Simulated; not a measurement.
# In3GaN4: the cost of one run

Program: an electronic-structure code. Level of theory: DFT PBE, scalar-relativistic, plane waves, PAW. These are calculated values, not measurements.

## (1) The system as given

The structure is cubic, space group Pm-3m (No. 221). Conventional cell: a = 5.145 Å, b = 5.145 Å, c = 5.145 Å, α = 90.00°, β = 90.00°, γ = 90.00°. In (site symmetry 4/mmm) is surrounded by 6 N at 2.57 Å. Around Ga (site symmetry m-3m) lie 6 N at 2.57 Å. N (site symmetry 4/mmm) has 4 In at 2.57 Å and 2 Ga at 2.57 Å as nearest neighbours. N (site symmetry m-3m) has 6 In at 2.57 Å as nearest neighbours.

Coordinates:

```
CELL_PARAMETERS angstrom
5.14524 0.00000 0.00000
0.00000 5.14524 0.00000
0.00000 0.00000 5.14524
ATOMIC_POSITIONS crystal
In 0.00000 0.50000 0.00000
In 0.00000 0.00000 0.50000
In 0.50000 0.00000 0.00000
Ga 0.50000 0.50000 0.50000
N 0.50000 0.00000 0.50000
N 0.00000 0.00000 0.00000
N 0.50000 0.50000 0.00000
N 0.00000 0.50000 0.50000
```

The start is an ordering of an alloy on its end members' structure types: elements ordered on the sites of the InN type, Ga/In on In (Pm-3m, No. 221).

## (2) Probe: one point on a coarse mesh

Contents of input.yaml:

```yaml
crystal:
  lattice:
    - [5.1452364, 0.0, 0.0]
    - [0.0, 5.1452364, 0.0]
    - [0.0, 0.0, 5.1452364]
  atoms:
    - { symbol: In, position: [0.0, 0.5, 0.0] }
    - { symbol: In, position: [0.0, 0.0, 0.5] }
    - { symbol: In, position: [0.5, 0.0, 0.0] }
    - { symbol: Ga, position: [0.5, 0.5, 0.5] }
    - { symbol: "N", position: [0.5, 0.0, 0.5] }
    - { symbol: "N", position: [0.0, 0.0, 0.0] }
    - { symbol: "N", position: [0.5, 0.5, 0.0] }
    - { symbol: "N", position: [0.0, 0.5, 0.5] }
basis:
  ecutwfc: 420
kpoints:
  mp_grid: { grid: [4, 4, 4] }
hamiltonian:
  xc: pbe
scf:
  occupations: { method: gaussian, width: 0.1 }
  lower_state_search: "off"
output:
  forces: true
  stress: true
  eigenvalues: true
```

The run is started by

```bash
$ dft run input.yaml --threads 1 --pin off --max-ram 2560MiB --backend cpu --events-out ev --progress --plain --runs-dir out
```

What time and memory should one allow on 1 thread of Arm Neoverse V2, shared host?

About 4 s, with a peak of 0.39 GiB.
